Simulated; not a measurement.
# Monolayer ZnO (honeycomb type, a generated structure) with one F in place of O in a 2 × 2 cell: what a tunnelling microscope would see, part 2 of 3

The task: relax monolayer ZnO (honeycomb type, a generated structure) with one F in place of O in a 2 × 2 cell and compute the vacuum tail of its states by energy, as an STM tip samples it.

DFT PBE+D3(BJ), scalar-relativistic, plane waves, PAW. The steps go on from the part before.

## (4) Relaxing the atoms

Input file input.yaml:

```yaml
crystal:
  lattice:
    - [6.5425055905, 0.0, 0.0]
    - [-3.2712527953, 5.6659760458, 0.0]
    - [0.0, 0.0, 20.0000213065]
  atoms:
    - { symbol: Zn, position: [0.1666666667, 0.3333333333, 0.5000005327] }
    - { symbol: Zn, position: [0.1666666667, 0.8333333333, 0.5000005327] }
    - { symbol: Zn, position: [0.6666666667, 0.3333333333, 0.5000005327] }
    - { symbol: Zn, position: [0.6666666667, 0.8333333333, 0.5000005327] }
    - { symbol: F, position: [0.3333333333, 0.1666666667, 0.4999994673], spin: 1.0 }
    - { symbol: O, position: [0.3333333333, 0.6666666667, 0.4999994673] }
    - { symbol: O, position: [0.8333333333, 0.1666666667, 0.4999994673] }
    - { symbol: O, position: [0.8333333333, 0.6666666667, 0.4999994673] }
basis:
  ecutwfc: 600.0
  fft_grid_basis: typed
kpoints:
  mp_grid: { grid: [6, 6, 1] }
hamiltonian:
  xc: pbe
  dispersion: d3bj
  pseudopotentials: { kind: paw }
scf:
  occupations: { method: gaussian, width: 0.05 }
output:
  forces: true
  eigenvalues: true
  populations: true
efield:
  axis: 3
  dipole_correction: true
  ramp_width: 0.04
magnetization:
  spin_polarized: true
relax:
  adjacent_minimum: "off"
  f_tol: 0.04
  max_steps: 40
```

Started as:

```console
> dft run input.yaml --threads 4 --pin off --max-ram 8847MiB --backend cpu --events-out ev --progress --plain --runs-dir out
```

What it wrote:

```text
Warning: RAYON_NUM_THREADS=4 ignored (pool sized by the plan → 4); use --threads N
Engine: dft, aarch64-unknown-linux-gnu
Pseudopotentials: kind: paw
Pseudopotential: Zn, paw, valence charge 12, recommended cutoff 420 eV (normal), Zn.paw
Pseudopotential: F, paw, valence charge 7, recommended cutoff 420 eV (normal), F.paw
Pseudopotential: O, paw, valence charge 6, recommended cutoff 420 eV (normal), O.paw
Functional definition: PBE
  parameter kappa = 0.804
  parameter beta = 0.06672455060314922
  exchange = pbe_x(kappa = kappa, mu = beta*pi^2/3)
  correlation = pbe_c(beta = beta)
Crystal: 8 atoms, lattice volume = 741.394 Å³
Basis set: ecut = 600 eV, 24637 PW (Γ), exchange–correlation on 108×108×320 points (8 copies of the dense FFT grid, shifted against one another)
Bands: 45, of which v1, the nominal top of the filled ones, is band 37 counted from 1 (36 counted from 0)
Symmetry: 6 space group operations
k-points: 7 of 36 (time reversal used)
Non-local potential: Zn, projectors of the file, l = 0: 2, l = 1: 2, l = 2: 3, l = 3: 1
Non-local potential: F, projectors of the file, l = 0: 2, l = 1: 2, l = 2: 1
Non-local potential: O, projectors of the file, l = 0: 2, l = 1: 2, l = 2: 1
PAW form: soft (Blöchl's): semilocal exchange-correlation on the pseudo side does not see the compensation charge
PAW one-centre angular grid: Zn, 590 points (default); XC on 64 Gauss nodes
PAW one-centre angular grid: F, 110 points (default); XC on 64 Gauss nodes
PAW one-centre angular grid: O, 110 points (default); XC on 64 Gauss nodes
Initial density: superposition of atomic densities (neutral atoms: chi_scale 0, normalization atom)
Starting moments: Σ|m| = 1 μB on 1 of 8 sites
Initial wavefunctions: pseudopotential atomic-orbital guess
Functional: x = pbe(κ = 0.804, μ = 0.2195149727645171), c = pbe(β = 0.06672455060314922)
SCF iter   1: F=—  HF=-15793.189199 eV  |F-HF|=—  |Δ(HF+E_count)|=         —  Δρ=3.26e-2 (↑2.70e-2 ↓3.26e-2)  dr2=2.59e1  dr2_m=1.05e0  M=0.054 μB ∫|m|=0.160 μB  β_m=0.30  ethr=3.10e-3  p=0.000 e·Å  D=1.64e-12 V/Å  ΔV_dip=-0.00 eV  dr2_dipole=4.28e-9  V_vac-E_F(+/−)=4.47/4.47 eV  ⟨swp⟩=9.9  Hψ=3552  notcnv=0
efield: sawtooth ramp at fractional position 0.9800 (placed from the atoms, in the widest stretch of the axis that holds none; the zero of the levels goes with the place), width 0.0400; the density the first Hamiltonian is built on has a dipole p = 0.000 e·Å; the dipole correction subtracts the counter field D = 1.64e-12 V/Å, which shifts the + side's vacuum level by -0.00 eV against the − side's; the planar-averaged density in the ramp window peaks in size at 6.6e-7 e/Å³
preconditioner: auto → Resta (q_TF=auto, 1.854 Å⁻¹)  ε∞=2.0  [insulator: Δε(μ)=0.464 eV  Ē_g=11.426 eV  σ=0.050 eV  W_gap=0.67  n_scr=64 (ndim 8)  ℏωp=11.5 eV  f_vac=0.785  D(μ)=1.77/eV (n_scr^D=4)  ε∞_Penn≈2.0  vacuum switching on, ρ_ref=9.5e-3 e/Å³]
spin=Collinear: Resta preconditioning applied to the charge; magnetization (m = ρ↑ − ρ↓) channel mixes plain (no charge-response kernel on spin).
SCF iter   2: F=—  HF=-15786.540528 eV  |F-HF|=—  |Δ(HF+E_count)|=    6.65e0  Δρ=1.33e-2 (↑1.04e-2 ↓1.33e-2)  dr2=1.89e0  dr2_m=5.58e-1  M=0.052 μB ∫|m|=0.131 μB  β_m=0.30  ethr=3.10e-3  p=0.000 e·Å  D=7.53e-6 V/Å  ΔV_dip=-0.00 eV  dr2_dipole=1.85e-10  V_vac-E_F(+/−)=3.69/3.69 eV  ⟨swp⟩=4.5  Hψ=1489  notcnv=0  defer=35  κ⁻¹=1.0e0(r=1)
SCF iter   3: F=—  HF=-15786.194550 eV  |F-HF|=—  |Δ(HF+E_count)|=   3.46e-1  Δρ=8.78e-3 (↑8.73e-3 ↓8.78e-3)  dr2=4.77e-1  dr2_m=3.04e-1  M=0.047 μB ∫|m|=0.105 μB  β_m=0.30  ethr=2.59e-3  p=0.000 e·Å  D=5.62e-6 V/Å  ΔV_dip=-0.00 eV  dr2_dipole=1.84e-10  V_vac-E_F(+/−)=3.44/3.44 eV  ⟨swp⟩=2.6  Hψ=1064  notcnv=0  defer=46  κ⁻¹=8.7e-3(r=2)
SCF iter   4: F=—  HF=-15786.108541 eV  |F-HF|=—  |Δ(HF+E_count)|=   8.60e-2  Δρ=5.50e-3 (↑5.50e-3 ↓4.70e-3)  dr2=5.16e-2  dr2_m=1.66e-1  M=0.040 μB ∫|m|=0.084 μB  β_m=0.30  ethr=6.54e-4  p=0.000 e·Å  D=1.56e-6 V/Å  ΔV_dip=-0.00 eV  dr2_dipole=7.52e-11  V_vac-E_F(+/−)=3.35/3.35 eV  ⟨swp⟩=3.6  Hψ=1169  notcnv=0  defer=46  κ⁻¹=7.7e-4(r=3)
SCF iter   5: F=—  HF=-15786.126805 eV  |F-HF|=—  |Δ(HF+E_count)|=   1.83e-2  Δρ=3.81e-3 (↑3.81e-3 ↓3.64e-3)  dr2=5.19e-3  dr2_m=9.27e-2  M=0.032 μB ∫|m|=0.066 μB  β_m=0.30  ethr=7.06e-5  p=0.000 e·Å  D=2.21e-6 V/Å  ΔV_dip=-0.00 eV  dr2_dipole=1.51e-11  V_vac-E_F(+/−)=3.28/3.28 eV  ⟨swp⟩=2.9  Hψ=1088  notcnv=0  defer=46  κ⁻¹=3.6e-4(r=4)
SCF iter   6: F=—  HF=-15786.139647 eV  |F-HF|=—  |Δ(HF+E_count)|=   1.28e-2  Δρ=2.81e-3 (↑2.81e-3 ↓2.76e-3)  dr2=2.18e-3  dr2_m=5.20e-2  M=0.025 μB ∫|m|=0.052 μB  β_m=0.34  ethr=7.11e-6  p=0.000 e·Å  D=2.66e-6 V/Å  ΔV_dip=-0.00 eV  dr2_dipole=7.79e-13  V_vac-E_F(+/−)=3.28/3.28 eV  ⟨swp⟩=2.4  Hψ=1237  notcnv=0  defer=44
Mixer restart at iter 6: flushing history
spin-set hold released at iteration 6 (site moments contracting): the magnetisation degrees of freedom join the quasi-Newton model from the next iteration; the mixer history was flushed
SCF iter   7: F=—  HF=-15786.147330 eV  |F-HF|=—  |Δ(HF+E_count)|=   7.68e-3  Δρ=1.99e-3 (↑1.99e-3 ↓1.97e-3)  dr2=7.96e-4  dr2_m=2.63e-2  M=0.019 μB ∫|m|=0.040 μB  β_m=0.65  ethr=2.99e-6  p=0.000 e·Å  D=2.73e-6 V/Å  ΔV_dip=-0.00 eV  dr2_dipole=8.38e-19  V_vac-E_F(+/−)=3.28/3.28 eV  ⟨swp⟩=2.0  Hψ=1103  notcnv=0  defer=44
density mixer auto → msr1: gapped (density of states about μ 0.19 of a free-electron gas's, 64 screened modes)
SCF iter   8: F=—  HF=-15786.156913 eV  |F-HF|=—  |Δ(HF+E_count)|=   9.58e-3  Δρ=4.67e-4 (↑4.67e-4 ↓4.37e-4)  dr2=5.03e-3  dr2_m=9.72e-5  M=0.002 μB ∫|m|=0.006 μB  β_m=0.50  ethr=1.09e-6  p=0.000 e·Å  D=2.39e-6 V/Å  ΔV_dip=-0.00 eV  dr2_dipole=9.71e-13  V_vac-E_F(+/−)=3.27/3.27 eV  ⟨swp⟩=3.0  Hψ=1354  notcnv=0  defer=44
SCF iter   9: F=—  HF=-15786.155757 eV  |F-HF|=—  |Δ(HF+E_count)|=   1.16e-3  Δρ=6.83e-5 (↑6.48e-5 ↓6.83e-5)  dr2=5.82e-6  dr2_m=2.83e-5  M=0.001 μB ∫|m|=0.004 μB  β_m=0.75  ethr=1.09e-6  p=0.000 e·Å  D=2.53e-6 V/Å  ΔV_dip=-0.00 eV  dr2_dipole=3.33e-15  V_vac-E_F(+/−)=3.26/3.26 eV  ⟨swp⟩=2.0  Hψ=1105  notcnv=0  defer=44
iter 10 did not close the SCF: its close was put off for a magnetic moment that had not settled (scf_convergence_deferred on its scf_iter line)
SCF iter  10: F=-15786.155858 eV  HF=-15786.155854 eV  |F-HF|=4.43e-6  |Δ(HF+E_count)|=   9.64e-5  Δρ=2.93e-5 (↑2.93e-5 ↓2.10e-5)  dr2=2.19e-6  dr2_m=3.43e-6  M=0.000 μB ∫|m|=0.001 μB  β_m=0.87  ethr=7.98e-9  p=0.000 e·Å  D=2.57e-6 V/Å  ΔV_dip=-0.00 eV  dr2_dipole=3.14e-14  V_vac-E_F(+/−)=3.26/3.26 eV  ⟨swp⟩=17.9  Hψ=3592  notcnv=0
iter 11 did not close the SCF: its close was put off for a magnetic moment that had not settled (scf_convergence_deferred on its scf_iter line)
SCF iter  11: F=-15786.155855 eV  HF=-15786.155864 eV  |F-HF|=9.16e-6  |Δ(HF+E_count)|=   1.01e-5  Δρ=2.01e-5 (↑1.82e-5 ↓2.01e-5)  dr2=5.92e-6  dr2_m=4.32e-8  M=-0.000 μB ∫|m|=0.000 μB  β_m=0.64  ethr=3.00e-9  p=0.000 e·Å  D=2.50e-6 V/Å  ΔV_dip=-0.00 eV  dr2_dipole=5.80e-14  V_vac-E_F(+/−)=3.26/3.26 eV  ⟨swp⟩=5.2  Hψ=2786  notcnv=0
SCF iter  12: F=-15786.155861 eV  HF=-15786.155861 eV  |F-HF|=1.19e-8  |Δ(HF+E_count)|=   2.93e-6  Δρ=2.05e-6 (↑1.73e-6 ↓2.05e-6)  dr2=3.00e-8  dr2_m=1.31e-8  M=-0.000 μB ∫|m|=0.000 μB  ethr=3.00e-9  p=0.000 e·Å  D=2.54e-6 V/Å  ΔV_dip=-0.00 eV  dr2_dipole=7.32e-16  V_vac-E_F(+/−)=3.26/3.26 eV  ⟨swp⟩=4.6  Hψ=2431  notcnv=0
the search or the solves at the SCF's close seem to have found levels that the self-consistency loop had missed (the run counts 1). By its estimate they hold under 1e-12 electrons; where the run keeps them, the occupations were computed again with them
WARN: the starting moments were not kept: the SCF closed with an absolute magnetisation of 9.8e-5 μB, where they sum to 1 μB in size (1 site). That is at most 0.1 of that sum. Measured as dr2_m measures the in/out step, that magnetisation stands 1.4e-9 eV from none, at or under the dr2_threshold of 4.0e-5 eV: it is no larger than a step whose dr2_m would equal this threshold. The system may hold no moment; this SCF shows only that its start led to no more than that. To try another start: raise the starting moments (crystal.atoms[].spin, magnetization.per_species, magnetization.initial_magnetization, or on a non-collinear deck that types none of these the spinor_matrix: blocks that start its atoms; where the total moment is fixed, keep their sum and leave initial_magnetization as it is; typed ones take the place of any that the run laid by itself, positive ones on a crystal's lanthanoids without a Hubbard term where scf.initial_density.shell_occupations: [] is typed) or, if the notice of its spin-set hold's release reads "site moments contracting" or "site moments show no strong build", lengthen the hold (scf.mixing.spin_hold: { on: { confirm: 4 } }). Each may lead to a state that holds a moment. A second SCF, from the converged charge density, with the starting moments and any scf.initial_density.shell_occupations laid on it anew, would have followed, and was not run: the deck does not ask for one (magnetization.retry_lost_moments is false, the default). To let it run, set magnetization.retry_lost_moments: true and run the deck again, where that key's refused combinations let it; where memory then withholds it, that run's warning says so.
SCF 1 converged in 12 iterations: F = -15786.155861 eV  dr2 = 3.00e-8
relax step   1: F+E_penalty+E_count = -15786.15586089 eV  Δ(F+E_penalty+E_count) = +0.000e0 eV  max|allowed force component| = 2.158e0 eV/Å  Δτ_max = 0.0000 Å  (12 SCF iters, dr2 threshold 4.00e-5 eV, accepted)
[... 16 lines left out ...]
relax step   2: F+E_penalty+E_count = -15786.37002861 eV  Δ(F+E_penalty+E_count) = -2.142e-1 eV  max|allowed force component| = 1.322e0 eV/Å  Δτ_max = 0.0410 Å  (5 SCF iters, dr2 threshold 1.00e-4 eV, accepted)
[... 11 lines left out ...]
relax step   3: F+E_penalty+E_count = -15786.52357588 eV  Δ(F+E_penalty+E_count) = -1.535e-1 eV  max|allowed force component| = 2.015e-1 eV/Å  Δτ_max = 0.0671 Å  (5 SCF iters, dr2 threshold 1.00e-4 eV, accepted)
[... 11 lines left out ...]
relax step   4: F+E_penalty+E_count = -15786.52902763 eV  Δ(F+E_penalty+E_count) = -5.452e-3 eV  max|allowed force component| = 1.069e-1 eV/Å  Δτ_max = 0.0169 Å  (5 SCF iters, dr2 threshold 2.54e-6 eV, accepted)
[... 11 lines left out ...]
relax step   5: F+E_penalty+E_count = -15786.52967323 eV  Δ(F+E_penalty+E_count) = -6.456e-4 eV  max|allowed force component| = 1.741e-3 eV/Å  Δτ_max = 0.0042 Å  (5 SCF iters, accepted)
SCF converged after 5 iterations
Stability not checked: this state was not tested for a lower state beside it, because the mixer in use, unlike msr1, does not test its closes by its own steps (another_mixer; see scf.mixing.algorithm and scf.lower_state_search)
Magnetization: -0.0000 μB (36.5000 up, 36.5000 down)
Absolute magnetization: 0.0000 μB (∫|ρ↑−ρ↓|, with the PAW one-centre terms)
Spin contamination: 0.0000 ħ² per cell (⟨S²⟩ above its minimum at these occupations)
Per-site moments (μB) at R_I (Å): [(3.3538218230145265e-10, 0.7618763273218233), (3.353820499456563e-10, 0.7618763273218228), (3.353821509137839e-10, 0.7618763273218232), (-6.594913004322141e-10, 0.7662290379338079), (1.082966862412382e-8, 0.8303590920157278), (-4.165040324870971e-9, 0.7618763273218232), (-4.165040374984256e-9, 0.7618763273218232), (-4.165040322400846e-9, 0.7618763273218228)]
Free energy (F): -15786.529673 eV
Harris-Foulkes:  -15786.529673 eV  (|F-HF|=7.72e-9)
Internal energy: -15786.526729 eV  (E = F + TS)
E sigma→0 (E₀):  -15786.528201 eV
Entropy (-TS):   -0.002945 eV (-0.368 meV/atom)
Fermi energy:    -1.477611 eV
Dipole field:    D = -0.000003 V/Å  (p = -0.000014 e·Å, saw-weighted, corrected)
Work function:   Φ+ = 3.1455 eV   Φ− = 3.1454 eV
Levels:          The Fermi level and band energies are counted from a zero that moves with the ramp; work functions are not
--- Per-component energies (eV) ---
  E_band       = -711.856640
  E_kinetic    = 1251.767708
  E_local      = -45188.213004  (includes V_loc(G=0)·N_el)
  E_nonlocal   = 2690.468345
  E_hartree    = 21448.589646
  E_xc         = -844.276398
  E_vxc        = -584.925578  (∫ρ·V_xc dr)
  E_paw        = -7996.692159  (= ΣΔE_a)
  E_vpaw       = -1778.138647  (= ΣTr[D̂ρ^β])
  E_aug_tail   = 0.002336  (compensation charges beyond the density's cutoff)
  E_efield     = 0.000000  (sawtooth field / dipole correction)
  E_vefield    = 0.000000  (∫n·V_field dr)
  E_ewald      = 12852.463020
  E_disp       = -0.636223  (pairwise vdW)
  E_smearing   = -0.002945  (= −TS)
  E_closure    = 0.000000  (closes the sum)
  Σ components = -15786.529673   (vs F -15786.529673, Δ=0.00e0)
--- Forces (eV/Å), atoms counted from 1 ---
  atom   1  Zn     0.00150744    -0.00087032     0.00005336
  atom   2  Zn    -0.00000000     0.00174064     0.00005336
  atom   3  Zn    -0.00150744    -0.00087032     0.00005336
  atom   4  Zn     0.00000000    -0.00000000    -0.00000218
  atom   5  F     -0.00000000    -0.00000000    -0.00017576
  atom   6  O      0.00147915     0.00085399     0.00000585
  atom   7  O      0.00000000    -0.00170797     0.00000585
  atom   8  O     -0.00147915     0.00085399     0.00000585
  max |Σ_I F_I| component: 3.03e-7 eV/Å
--- Band table (eV; the first three rows and the last of 14) ---
  k-point 0 ↑: bands = ["-27.5501", "-21.5579", "-21.1539", "-21.1539", "-10.7382", "-10.7382", "-10.2189", "-10.2189", "-10.1065", "-9.6617", "-9.6617", "-9.6112", "-9.3357", "-9.3357", "-9.1531", "-8.8862", "-8.8862", "-8.8525", "-8.7902", "-8.6956", "-8.6584", "-8.6584", "-8.5018", "-8.5018", "-8.1248", "-8.0575", "-8.0575", "-7.7424", "-6.3981", "-6.3981", "-6.2131", "-6.0928", "-4.8230", "-4.8230", "-4.3578", "-4.3578", "-2.6322", "0.4442", "1.2782", "1.5621", "1.8689", "1.8689", "2.0180", "2.0746", "2.3498"]
[... 3 lines left out ...]
--- Relaxed structure (5 steps of the walk, 5 accepted, 0 SCFs on fresh bases) ---
  F+E_penalty+E_count = -15786.52967323 eV   max|allowed force component| = 1.741e-3 eV/Å
  atoms:
    - { symbol: Zn, position: [0.155694768358535, 0.34430523164146504, 0.5000003641091545] }
    - { symbol: Zn, position: [0.15569476835853496, 0.8113895367170699, 0.5000003641091545] }
    - { symbol: Zn, position: [0.6886104632829301, 0.34430523164146504, 0.5000003641091545] }
    - { symbol: Zn, position: [0.6666666666666665, 0.8333333333333333, 0.5000041041740461] }
    - { symbol: F, position: [0.33333333333333337, 0.16666666666666666, 0.4999828980646365] }
    - { symbol: O, position: [0.33882819268923425, 0.6694140963446171, 0.500003968477951] }
    - { symbol: O, position: [0.8305859036553828, 0.16117180731076575, 0.500003968477951] }
    - { symbol: O, position: [0.830585903655383, 0.6694140963446171, 0.500003968477951] }
--- Löwdin populations: 8 sites ---
  site symbol       q [e]    m [muB]
     0     Zn     10.7165    -0.0000
     1     Zn     10.7165    -0.0000
     2     Zn     10.7165    -0.0000
     3     Zn     10.6163     0.0000
     4      F      7.7211     0.0000
     5      O      7.2861    -0.0000
     6      O      7.2861    -0.0000
     7      O      7.2861    -0.0000
  spilling = 0.008970 (of n_electrons = 73.000000)
```

Wall time 1.8 min (4 threads of Arm Neoverse V2, shared host); peak memory 2.1 GiB.

The steps of the relaxation:

| step | E - E(step 1) (eV/cell) | largest force component (eV/Å) |
| --- | --- | --- |
| 1 | 0.0000 | 2.1584 |
| 2 | -0.2142 | 1.3219 |
| 3 | -0.3677 | 0.2015 |
| 4 | -0.3732 | 0.1069 |
| 5 | -0.3738 | 0.0017 |

Step 1 is the start.

This gives work function 3.15 eV.

[end of part 2 of 3]
